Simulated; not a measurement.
# NaBiW2O8: band edges up the ladder

Aim: the gap, band edges and levels at named points of NaBiW2O8.

Program: an electronic-structure code. Level of theory: DFT PBE+U, scalar-relativistic, plane waves, PAW. These are calculated values, not measurements.

That is the level of the relaxation; later steps name their own.

### Step 1. Starting point

The structure is triclinic, space group P-1 (No. 2). The conventional cell has a = 6.977 Å, b = 6.977 Å, c = 7.721 Å, α = 90.00°, β = 90.00°, γ = 112.81°. Around Na (site symmetry 1) lie 8 O at 2.43 to 2.56 Å. Around Bi (site symmetry 1) lie 8 O at 2.43 to 2.56 Å. W (site symmetry 1) is surrounded by 4 O at 1.92 Å. Around O (site symmetry 1) lie 1 W at 1.92 Å and 2 Na at 2.43 to 2.56 Å. O (site symmetry 1) has 1 W at 1.92 Å and 2 Bi at 2.43 to 2.56 Å as nearest neighbours. O (site symmetry 1) is surrounded by 1 W at 1.92 Å and 1 Na at 2.43 Å and 1 Bi at 2.56 Å. O (site symmetry 1) has 1 W at 1.92 Å and 1 Bi at 2.43 Å and 1 Na at 2.56 Å as nearest neighbours. Only part of the 12 independent sites is listed.

Structure file:

```
Na Bi W O
1.0
     2.72965    2.72965   -5.81167
     2.72965    2.72965    5.81167
     5.45931   -5.45931    0.00000
Na Bi W O
2 2 4 16
Direct
  0.00000 0.50000 0.25000
  0.50000 0.50000 0.00000
  0.50000 0.00000 0.75000
  0.00000 0.00000 0.50000
  0.00000 0.50000 0.75000
  0.50000 0.00000 0.25000
  0.00000 0.00000 0.00000
  0.50000 0.50000 0.50000
  0.13051 0.29484 0.03892
  0.63051 0.79484 0.53892
  0.70516 0.86949 0.96108
  0.20516 0.36949 0.46108
  0.54325 0.37892 0.71268
  0.04325 0.87892 0.21268
  0.62108 0.45675 0.28732
  0.12108 0.95675 0.78732
  0.87892 0.54325 0.96268
  0.37892 0.04325 0.46268
  0.45675 0.12108 0.03732
  0.95675 0.62108 0.53732
  0.36949 0.70516 0.21108
  0.86949 0.20516 0.71108
  0.29484 0.63051 0.78892
  0.79484 0.13051 0.28892
```

### Step 2. A first look at the start

Input file input.yaml:

```yaml
crystal:
  lattice:
    - [2.7296529, 2.7296529, -5.81167304]
    - [2.7296529, 2.7296529, 5.81167304]
    - [5.4593058, -5.4593058, 0.0]
  atoms:
    - { symbol: Na, position: [0.0, 0.5, 0.25] }
    - { symbol: Bi, position: [0.5, 0.0, 0.75] }
    - { symbol: Na, position: [0.5, 0.5, 0.0] }
    - { symbol: Bi, position: [0.0, 0.0, 0.5] }
    - { symbol: W, position: [0.0, 0.5, 0.75] }
    - { symbol: W, position: [0.5, 0.0, 0.25] }
    - { symbol: W, position: [0.0, 0.0, 0.0] }
    - { symbol: W, position: [0.5, 0.5, 0.5] }
    - { symbol: O, position: [0.1305125, 0.2948445, 0.0389175] }
    - { symbol: O, position: [0.6305125, 0.7948445, 0.5389175] }
    - { symbol: O, position: [0.7051555, 0.8694875, 0.9610825] }
    - { symbol: O, position: [0.2051555, 0.3694875, 0.4610825] }
    - { symbol: O, position: [0.5432485, 0.3789165, 0.7126785] }
    - { symbol: O, position: [0.0432485, 0.8789165, 0.2126785] }
    - { symbol: O, position: [0.6210835, 0.4567515, 0.2873215] }
    - { symbol: O, position: [0.1210835, 0.9567515, 0.7873215] }
    - { symbol: O, position: [0.8789165, 0.5432485, 0.9626785] }
    - { symbol: O, position: [0.3789165, 0.0432485, 0.4626785] }
    - { symbol: O, position: [0.4567515, 0.1210835, 0.0373215] }
    - { symbol: O, position: [0.9567515, 0.6210835, 0.5373215] }
    - { symbol: O, position: [0.3694875, 0.7051555, 0.2110825] }
    - { symbol: O, position: [0.8694875, 0.2051555, 0.7110825] }
    - { symbol: O, position: [0.2948445, 0.6305125, 0.7889175] }
    - { symbol: O, position: [0.7948445, 0.1305125, 0.2889175] }
basis:
  ecutwfc: 420
kpoints:
  mp_grid: { grid: [4, 4, 4] }
hamiltonian:
  xc: pbe
  hubbard: { sites: [{ species: W, l: d, u_eff: 6.2 }] }
scf:
  occupations: { method: gaussian, width: 0.1 }
output:
  forces: true
  stress: true
  eigenvalues: true
```

Run with:

```console
dft run input.yaml --threads 8 --pin off --max-ram 22528MiB --backend cpu --events-out ev --progress --plain --runs-dir out
```

The program printed, cut to the lines that bear on the results:

```text
[...]
SCF converged after 15 iterations
Free energy (F): -78359.052964 eV
[...]
E sigma→0 (E₀):  -78359.052964 eV
Fermi energy:    7.828801 eV
[...]
--- Forces (eV/Å), atoms counted from 1 ---
  atom   1  Na    -0.12299318     0.11376369    -0.00435502
  atom   2  Bi     0.55191516    -0.55033307     0.00237110
  atom   3  Na     0.12299318    -0.11376369     0.00435502
  atom   4  Bi    -0.55191516     0.55033307    -0.00237110
  atom   5  W      1.59450525    -0.67301582     1.19998350
  atom   6  W     -1.68330205     0.43157433    -1.20737374
  atom   7  W      1.68330205    -0.43157433     1.20737374
  atom   8  W     -1.59450525     0.67301582    -1.19998350
[...]
--- Stress (GPa, compression-positive) ---
      -21.264521       0.054121      -0.559600
        0.054121     -21.258231      -0.438350
       -0.559600      -0.438350     -10.948209
  P = ⅓ Tr σ = -17.8237 GPa (-178.237 kbar)
--- Band table (eV; the first three rows and the last of 36) ---
[...]
Occupation matrices written to <dir>
```

It took 13 s on 8 threads of Intel Xeon 6975P-C (Granite Rapids), shared host; peak memory 3.2 GiB.

The probe gives pressure -17.8 GPa, largest force 5.31 eV/Å, gap on this mesh 2.61 eV. Stress or forces are large, so a loose relaxation on a coarse mesh comes first.

### Step 3. A loose first relaxation

input.yaml: that of step 2 with these lines changed.

```diff
@@ -43 +43,6 @@
   eigenvalues: true
+relax:
+  adjacent_minimum: "off"
+  f_tol: 0.05
+  max_steps: 80
+  cell: { stress_tol: 0.5 }
```

Run with:

```console
dft run input.yaml --threads 8 --pin off --max-ram 22528MiB --backend cpu --events-out ev --progress --plain --runs-dir out
```

The program printed:

```text
Warning: RAYON_NUM_THREADS=8 ignored (pool sized by the plan → 8); use --threads N
Na: projections on atomic orbitals take those of the free atom [He] 2s2 2p6 3s1, of charge +0.00 (hamiltonian.pseudopotentials.projection_atoms); the dataset's partial waves leave at most 1.8e-8 of an orbital's norm unspanned inside its sphere
Bi: projections on atomic orbitals take those of the free atom [Xe 4f14] 5d10 6s2 6p3, of charge +0.00 (hamiltonian.pseudopotentials.projection_atoms); the dataset's partial waves leave at most 4.7e-5 of an orbital's norm unspanned inside its sphere
W: projections on atomic orbitals take those of the free atom [Kr 4d10 4f14] 5s2 5p6 5d4 6s2, of charge +0.00 (hamiltonian.pseudopotentials.projection_atoms); the dataset's partial waves leave at most 6.5e-5 of an orbital's norm unspanned inside its sphere
O: projections on atomic orbitals take those of the free atom [He] 2s2 2p4, of charge +0.00 (hamiltonian.pseudopotentials.projection_atoms); the dataset's partial waves leave at most 1.9e-8 of an orbital's norm unspanned inside its sphere
Engine: dft, x86_64-unknown-linux-gnu
Pseudopotentials: kind: paw
Pseudopotential: Na, paw, valence charge 9, recommended cutoff 420 eV (normal), Na.paw
Pseudopotential: Bi, paw, valence charge 15, recommended cutoff 420 eV (normal), Bi.paw
Pseudopotential: W, paw, valence charge 14, recommended cutoff 420 eV (normal), W.paw
Pseudopotential: O, paw, valence charge 6, recommended cutoff 420 eV (normal), O.paw
Functional definition: PBE
  parameter kappa = 0.804
  parameter beta = 0.06672455060314922
  exchange = pbe_x(kappa = kappa, mu = beta*pi^2/3)
  correlation = pbe_c(beta = beta)
Crystal: 24 atoms, lattice volume = 346.422 Å³
Basis set: ecut = 420 eV, 6799 PW (Γ), exchange–correlation on 96×96×108 points (8 copies of the dense FFT grid, shifted against one another)
Bands: 124, of which v1, the nominal top of the filled ones, is band 100 counted from 1 (99 counted from 0)
Symmetry: 2 space group operations
Space group: P-1 (ITA 2), of the structure as read, at distance tolerance 7.0e-5 Å
k-points: 36 of 64
Non-local potential: Na, projectors of the file, l = 0: 3, l = 1: 2, l = 2: 1
Non-local potential: Bi, projectors of the file, l = 0: 2, l = 1: 2, l = 2: 2, l = 3: 2
Non-local potential: W, projectors of the file, l = 0: 3, l = 1: 2, l = 2: 2, l = 3: 1
Non-local potential: O, projectors of the file, l = 0: 2, l = 1: 2, l = 2: 1
PAW form: soft (Blöchl's): semilocal exchange-correlation on the pseudo side does not see the compensation charge
PAW one-centre angular grid: Na, 110 points (default); XC on 64 Gauss nodes
PAW one-centre angular grid: Bi, 590 points (default); XC on 64 Gauss nodes
PAW one-centre angular grid: W, 590 points (default); XC on 64 Gauss nodes
PAW one-centre angular grid: O, 110 points (default); XC on 64 Gauss nodes
Initial density: superposition of atomic densities (chi_scale 0.1, normalization cell, long waves of neutral atoms under a Hubbard term (reshape's long-wave potential 0.07 eV rms, cloud 2.32 Å wide))
Initial wavefunctions: pseudopotential atomic-orbital guess
Functional: x = pbe(κ = 0.804, μ = 0.2195149727645171), c = pbe(β = 0.06672455060314922)
SCF iter   1: F=—  HF=-78373.246160 eV  |F-HF|=—  |Δ(HF+E_count)|=         —  Δρ=1.10e-1  dr2=6.70e1  ethr=3.10e-3  ⟨swp⟩=6.0  Hψ=16839  notcnv=0
preconditioner: auto → Resta (q_TF=auto, 2.490 Å⁻¹)  ε∞=4.1  [insulator: Δε(μ)=4.279 eV  Ē_g=13.922 eV  σ=0.100 eV  W_gap=1.00  n_scr=84 (ndim 8)  ℏωp=24.6 eV  f_vac=0.007  D(μ)=0.00/eV (n_scr^D=0)  ε∞_Penn≈4.1]
SCF iter   2: F=—  HF=-78361.311053 eV  |F-HF|=—  |Δ(HF+E_count)|=    1.19e1  Δρ=6.68e-2  dr2=1.02e1  ethr=3.10e-3  ⟨swp⟩=3.0  Hψ=9164  notcnv=0  defer=584
SCF iter   3: F=—  HF=-78359.705579 eV  |F-HF|=—  |Δ(HF+E_count)|=    1.61e0  Δρ=2.55e-2  dr2=3.03e0  ethr=3.10e-3  ⟨swp⟩=2.1  Hψ=7380  notcnv=0  defer=581
SCF iter   4: F=—  HF=-78359.340055 eV  |F-HF|=—  |Δ(HF+E_count)|=   3.66e-1  Δρ=2.17e-2  dr2=1.74e0  ethr=1.52e-3  ⟨swp⟩=2.3  Hψ=5694  notcnv=0  defer=581
SCF iter   5: F=—  HF=-78359.074526 eV  |F-HF|=—  |Δ(HF+E_count)|=   2.66e-1  Δρ=5.92e-3  dr2=1.89e-1  ethr=8.71e-4  ⟨swp⟩=2.7  Hψ=7195  notcnv=0  defer=579
SCF iter   6: F=—  HF=-78359.056904 eV  |F-HF|=—  |Δ(HF+E_count)|=   1.76e-2  Δρ=3.17e-3  dr2=5.28e-2  ethr=9.47e-5  ⟨swp⟩=2.0  Hψ=5898  notcnv=0  defer=579
SCF iter   7: F=—  HF=-78359.052863 eV  |F-HF|=—  |Δ(HF+E_count)|=   4.04e-3  Δρ=1.73e-3  dr2=1.47e-2  ethr=2.64e-5  ⟨swp⟩=2.0  Hψ=5596  notcnv=0  defer=579
SCF iter   8: F=—  HF=-78359.051883 eV  |F-HF|=—  |Δ(HF+E_count)|=   9.80e-4  Δρ=6.54e-4  dr2=1.71e-3  ethr=7.34e-6  ⟨swp⟩=2.0  Hψ=5671  notcnv=0  defer=579
SCF iter   9: F=—  HF=-78359.052301 eV  |F-HF|=—  |Δ(HF+E_count)|=   4.18e-4  Δρ=3.95e-4  dr2=6.24e-4  ethr=8.53e-7  ⟨swp⟩=2.0  Hψ=5829  notcnv=0  defer=579
SCF iter  10: F=—  HF=-78359.052285 eV  |F-HF|=—  |Δ(HF+E_count)|=   1.52e-5  Δρ=1.15e-4  dr2=3.59e-5  ethr=3.12e-7  ⟨swp⟩=2.0  Hψ=5718  notcnv=0  defer=579
SCF iter  11: F=—  HF=-78359.052961 eV  |F-HF|=—  |Δ(HF+E_count)|=   6.75e-4  Δρ=3.35e-5  dr2=3.94e-6  ethr=1.80e-8  ⟨swp⟩=2.0  Hψ=6439  notcnv=0  defer=579
SCF iter  12: F=—  HF=-78359.052964 eV  |F-HF|=—  |Δ(HF+E_count)|=   3.41e-6  Δρ=3.45e-5  dr2=4.19e-6  ethr=1.97e-9  ⟨swp⟩=2.0  Hψ=6477  notcnv=0  defer=579
SCF iter  13: F=—  HF=-78359.052964 eV  |F-HF|=—  |Δ(HF+E_count)|=   3.96e-7  Δρ=9.17e-6  dr2=2.90e-7  ethr=1.97e-9  ⟨swp⟩=2.0  Hψ=6093  notcnv=0  defer=579
SCF iter  14: F=—  HF=-78359.052964 eV  |F-HF|=—  |Δ(HF+E_count)|=   2.21e-7  Δρ=5.46e-6  dr2=1.18e-7  ethr=5.00e-11  ⟨swp⟩=11.0  Hψ=21719  notcnv=0
SCF iter  15: F=-78359.052964 eV  HF=-78359.052964 eV  |F-HF|=5.49e-9  |Δ(HF+E_count)|=   4.09e-8  Δρ=1.49e-6  dr2=7.26e-9  ethr=5.00e-11  ⟨swp⟩=4.0  Hψ=11268  notcnv=0
SCF 1 converged in 15 iterations: F = -78359.052964 eV  dr2 = 7.26e-9
relax step   1: F+E_penalty+E_count = -78359.05296391 eV  Δ(F+E_penalty+E_count) = +0.000e0 eV  max|allowed force component| = 4.188e0 eV/Å  Δτ_max = 0.0000 Å  P = -17.824 GPa  Ω = 346.422 Å³  (15 SCF iters, dr2 threshold 1.00e-7 eV, accepted)
[... from here on, the SCF cycles and remarks between the steps are left out ...]
relax step   2: F+E_penalty+E_count = -78363.62725963 eV  Δ(F+E_penalty+E_count) = -4.574e0 eV  max|allowed force component| = 9.081e-1 eV/Å  Δτ_max = 0.1946 Å  P = +3.641 GPa  Ω = 321.684 Å³  energy of the carried Pulay correction = +8.967e-2 eV  (9 SCF iters, dr2 threshold 2.40e-6 eV, accepted)
relax step   3: F+E_penalty+E_count = -78363.91740249 eV  Δ(F+E_penalty+E_count) = -2.901e-1 eV  max|allowed force component| = 2.062e-1 eV/Å  Δτ_max = 0.1152 Å  P = +0.348 GPa  Ω = 335.312 Å³  energy of the carried Pulay correction = +3.947e-2 eV  (9 SCF iters, dr2 threshold 2.40e-6 eV, accepted)
relax step   4: F+E_penalty+E_count = -78363.93676101 eV  Δ(F+E_penalty+E_count) = -1.936e-2 eV  max|allowed force component| = 1.393e-1 eV/Å  Δτ_max = 0.0563 Å  P = -0.214 GPa  Ω = 338.681 Å³  energy of the carried Pulay correction = +2.737e-2 eV  (7 SCF iters, dr2 threshold 2.40e-6 eV, accepted)
relax step   5: F+E_penalty+E_count = -78363.94943437 eV  Δ(F+E_penalty+E_count) = -1.267e-2 eV  max|allowed force component| = 8.733e-2 eV/Å  Δτ_max = 0.0360 Å  P = -0.103 GPa  Ω = 338.703 Å³  energy of the carried Pulay correction = +2.729e-2 eV  (7 SCF iters, dr2 threshold 1.21e-6 eV, accepted)
relax step   6: F+E_penalty+E_count = -78363.95619029 eV  Δ(F+E_penalty+E_count) = -6.756e-3 eV  max|allowed force component| = 3.029e-2 eV/Å  Δτ_max = 0.0226 Å  P = +0.006 GPa  Ω = 338.064 Å³  energy of the carried Pulay correction = +2.957e-2 eV  (7 SCF iters, dr2 threshold 4.77e-7 eV, accepted)
relax step   7: F+E_penalty+E_count = -78363.93311990 eV  Δ(F+E_penalty+E_count) = +2.307e-2 eV  max|allowed force component| = 3.049e-2 eV/Å  Δτ_max = 0.0000 Å  P = -0.131 GPa  Ω = 338.064 Å³  stress off target by 2.80e-1 GPa  SCF on the basis re-selected at this cell (its energy is not comparable with the rows above)  (6 SCF iters)
basis re-selected at this cell: Δ(F+E_penalty+E_count) = +2.307e-2 eV, ΔP = -0.137 GPa vs the last step (what re-selecting the basis moved, of the pressure what is left beyond the Pulay correction that the steps carried, after the strain that the cell walked since its last selection, with what the two solves' SCF thresholds leave and, on support functions, any second-order correction that the steps lacked; it is no measure of the basis error at this ecutwfc). This SCF's stress stands 2.80e-1 GPa from its target on what of the cell is left free (relax.cell.stress_tol is 5.00e-1 GPa) and its largest allowed force component is 3.05e-2 eV/Å (relax.f_tol is 5.00e-2 eV/Å): within both
SCF converged after 6 iterations
Free energy (F): -78363.933120 eV
Harris-Foulkes:  -78363.933120 eV  (|F-HF|=7.57e-10)
Internal energy: -78363.933120 eV  (E = F + TS)
E sigma→0 (E₀):  -78363.933120 eV
Fermi energy:    8.513022 eV
--- Per-component energies (eV) ---
  E_band       = -1855.527037
  E_kinetic    = 5413.450179
  E_local      = -16027.920242  (includes V_loc(G=0)·N_el)
  E_nonlocal   = 2122.923867
  E_hartree    = 5587.610017
  E_xc         = -2620.492092
  E_vxc        = -2836.462956  (∫ρ·V_xc dr)
  E_hubbard    = 28.750733  (on-site DFT+U / exact-exchange correction)
  E_vhub       = 12.139658  (the Hubbard potential's part of the band-sum identity)
  E_paw        = -58624.589551  (= ΣΔE_a)
  E_vpaw       = -1714.915359  (= ΣTr[D̂ρ^β])
  E_aug_tail   = 0.037975  (compensation charges beyond the density's cutoff)
  E_ewald      = -14243.704006
  E_smearing   = -0.000000  (= −TS)
  E_closure    = 0.000000  (closes the sum)
  Σ components = -78363.933120   (vs F -78363.933120, Δ=0.00e0)
--- Forces (eV/Å), atoms counted from 1 ---
  atom   1  Na    -0.00428478    -0.00181662     0.00208783
  atom   2  Bi     0.01705498    -0.01844423     0.00996301
  atom   3  Na     0.00428478     0.00181662    -0.00208783
  atom   4  Bi    -0.01705498     0.01844423    -0.00996301
  atom   5  W     -0.03048988     0.01199434    -0.01655557
  atom   6  W      0.00170780    -0.00456479     0.01715978
  atom   7  W     -0.00170780     0.00456479    -0.01715978
  atom   8  W      0.03048988    -0.01199434     0.01655557
  atom   9  O     -0.00772274     0.00558561    -0.01541619
  atom  10  O     -0.02078173    -0.01136550    -0.00504510
  atom  11  O     -0.01002124    -0.00279519     0.01739496
  atom  12  O     -0.01269890    -0.00181350     0.00956909
  atom  13  O      0.01180349     0.00857348     0.00366247
  atom  14  O      0.01752740    -0.01207539     0.00174636
  atom  15  O     -0.01715474     0.00934864    -0.00758519
  atom  16  O      0.01990043    -0.01012845     0.00049073
  atom  17  O      0.01715474    -0.00934864     0.00758519
  atom  18  O     -0.01990043     0.01012845    -0.00049073
  atom  19  O     -0.01752740     0.01207539    -0.00174636
  atom  20  O     -0.01180349    -0.00857348    -0.00366247
  atom  21  O      0.00772274    -0.00558561     0.01541619
  atom  22  O      0.02078173     0.01136550     0.00504510
  atom  23  O      0.01269890     0.00181350    -0.00956909
  atom  24  O      0.01002124     0.00279519    -0.01739496
  max |Σ_I F_I| component: 1.21e-17 eV/Å
--- Stress (GPa, compression-positive) ---
       -0.172643       0.009074      -0.154798
        0.009074      -0.164194      -0.029084
       -0.154798      -0.029084      -0.056062
  P = ⅓ Tr σ = -0.1310 GPa (-1.310 kbar)
--- Band table (eV; the first three rows and the last of 36) ---
  k-point 0: bands = ["-67.7527", "-67.7526", "-67.7028", "-67.7025", "-42.0994", "-42.0988", "-32.1241", "-32.1210", "-32.1196", "-32.1135", "-32.0852", "-32.0828", "-32.0728", "-32.0667", "-32.0656", "-32.0603", "-32.0286", "-32.0271", "-15.0991", "-15.0824", "-15.0698", "-15.0529", "-15.0514", "-15.0477", "-15.0457", "-15.0450", "-15.0383", "-15.0204", "-14.0304", "-14.0296", "-14.0242", "-14.0233", "-14.0148", "-14.0025", "-10.9451", "-10.1618", "-10.1443", "-9.8976", "-9.8654", "-9.7625", "-9.6664", "-9.6234", "-9.6140", "-9.5830", "-9.5214", "-9.4886", "-9.3800", "-9.3734", "-9.3031", "-9.2685", "-2.4886", "-2.2458", "1.6267", "1.9330", "2.0370", "2.1011", "2.1846", "2.5560", "2.5852", "2.7744", "2.8383", "2.9716", "3.1569", "3.2306", "3.2918", "3.3909", "3.4771", "3.4894", "3.5788", "3.6112", "3.6488", "3.8269", "3.8981", "3.9262", "4.0324", "4.2443", "4.3233", "4.4235", "4.6758", "4.8879", "5.0131", "5.0194", "5.1088", "5.1346", "5.2844", "5.2962", "5.3257", "5.5552", "5.5660", "5.7615", "5.7957", "5.9123", "5.9324", "5.9929", "6.1025", "6.1757", "6.3691", "6.3949", "6.4301", "6.5624", "10.7098", "11.0271", "11.0381", "11.0808", "11.1906", "11.2151", "11.3758", "11.5579", "11.6150", "11.7167", "11.9866", "12.0574", "12.5495", "12.6865", "12.8066", "12.9087", "13.0516", "13.0737", "13.4341", "13.5218", "13.5970", "13.7051", "13.7703", "14.1979"]
[... 3 lines left out ...]
Occupation matrices written to <dir>
--- Relaxed structure (6 steps of the walk, 6 accepted, 1 SCFs on fresh bases) ---
  F+E_penalty+E_count = -78363.93311990 eV   max|allowed force component| = 3.049e-2 eV/Å   (the final SCF, on the basis selected at the relaxed cell)
  cell:  # Å, volume = 338.0643 Å³
    - [2.716920271719032, 2.711883374514123, -5.8707028215989085]
    - [2.6467234041332555, 2.6766490082333405, 5.821183402441352]
    - [5.366173663311416, -5.391062370206592, -0.016421345870901095]
  atoms:
    - { symbol: Na, position: [-0.0026327127357147484, 0.5001428229622314, 0.24106277004355084] }
    - { symbol: Bi, position: [0.5023707573455279, 0.0006053009962952993, 0.760261796115413] }
    - { symbol: Na, position: [0.5026327127357149, 0.4998571770377686, 0.008937229956449142] }
    - { symbol: Bi, position: [-0.0023707573455280574, -0.0006053009962954499, 0.48973820388458683] }
    - { symbol: W, position: [0.004100229103457559, 0.506437106282005, 0.7434467894123366] }
    - { symbol: W, position: [0.49958184488100066, -0.0038426439921058764, 0.2554535495512031] }
    - { symbol: W, position: [0.000418155118999386, 0.0038426439921058495, -0.005453549551203071] }
    - { symbol: W, position: [0.4958997708965425, 0.49356289371799483, 0.5065532105876632] }
    - { symbol: O, position: [0.09302802392538637, 0.27764500572304235, 0.032423036470866175] }
    - { symbol: O, position: [0.6223220269690128, 0.7798811787450611, 0.5528064762462791] }
    - { symbol: O, position: [0.7251391363405468, 0.898157018109422, 0.9475707408965602] }
    - { symbol: O, position: [0.21629886987363392, 0.37681977968424507, 0.4659444751753522] }
    - { symbol: O, position: [0.5375280030601687, 0.36083587465077693, 0.6954427884822292] }
    - { symbol: O, position: [0.04168583307160284, 0.8881292578801265, 0.197945790793309] }
    - { symbol: O, position: [0.6155104938387618, 0.436781038588314, 0.32068630959058575] }
    - { symbol: O, position: [0.13789662609768172, 0.9764894453771451, 0.796386297528624] }
    - { symbol: O, position: [0.8844895061612383, 0.563218961411686, 0.9293136904094141] }
    - { symbol: O, position: [0.36210337390231817, 0.0235105546228547, 0.4536137024713758] }
    - { symbol: O, position: [0.4583141669283973, 0.11187074211987366, 0.05205420920669097] }
    - { symbol: O, position: [0.9624719969398315, 0.6391641253492233, 0.5545572115177709] }
    - { symbol: O, position: [0.4069719760746138, 0.7223549942769578, 0.21757696352913386] }
    - { symbol: O, position: [0.8776779730309872, 0.22011882125493887, 0.6971935237537209] }
    - { symbol: O, position: [0.28370113012636633, 0.6231802203157552, 0.7840555248246479] }
    - { symbol: O, position: [0.7748608636594537, 0.10184298189057828, 0.30242925910344004] }
```

Wall time 77 s (8 threads of Intel Xeon 6975P-C (Granite Rapids), shared host); peak memory 3.2 GiB.

Step by step:

```csv
step,energy from step 1 (eV/cell),largest force component (eV/Å),pressure (GPa),volume (Å³)
1,0.0000,4.1878,-17.82,346.42
2,-4.5743,0.9081,3.64,321.68
3,-4.8644,0.2062,0.35,335.31
4,-4.8838,0.1393,-0.21,338.68
5,-4.8965,0.0873,-0.10,338.70
6,-4.9032,0.0303,0.01,338.06
7,-4.8802,0.0305,-0.13,338.06
```

Step 1 is the start. Step 7 repeats the geometry before it on a plane-wave basis chosen anew for that cell, so its energy need not be comparable with the rows above.

|  | before | after | change |
| --- | --- | --- | --- |
| a (Å) | 6.977 | 7.014 | +0.5 % |
| b (Å) | 6.977 | 6.932 | -0.6 % |
| c (Å) | 7.721 | 7.607 | -1.5 % |
| α (°) | 90.00 | 90.35 | +0.4 % |
| β (°) | 90.00 | 89.94 | -0.1 % |
| γ (°) | 112.81 | 113.93 | +1.0 % |
| volume (Å³/atom) | 14.43 | 14.09 | -2.4 % |
| shortest distance (Å) | 1.923 | 1.761 | -8.4 % |
| space group (0.01 Å) | P-1 | P-1 | same |

Forces and stress were held to the start's 2 operations: a distortion of lower symmetry was not tested.

(Part 1 of 3 ends here.)
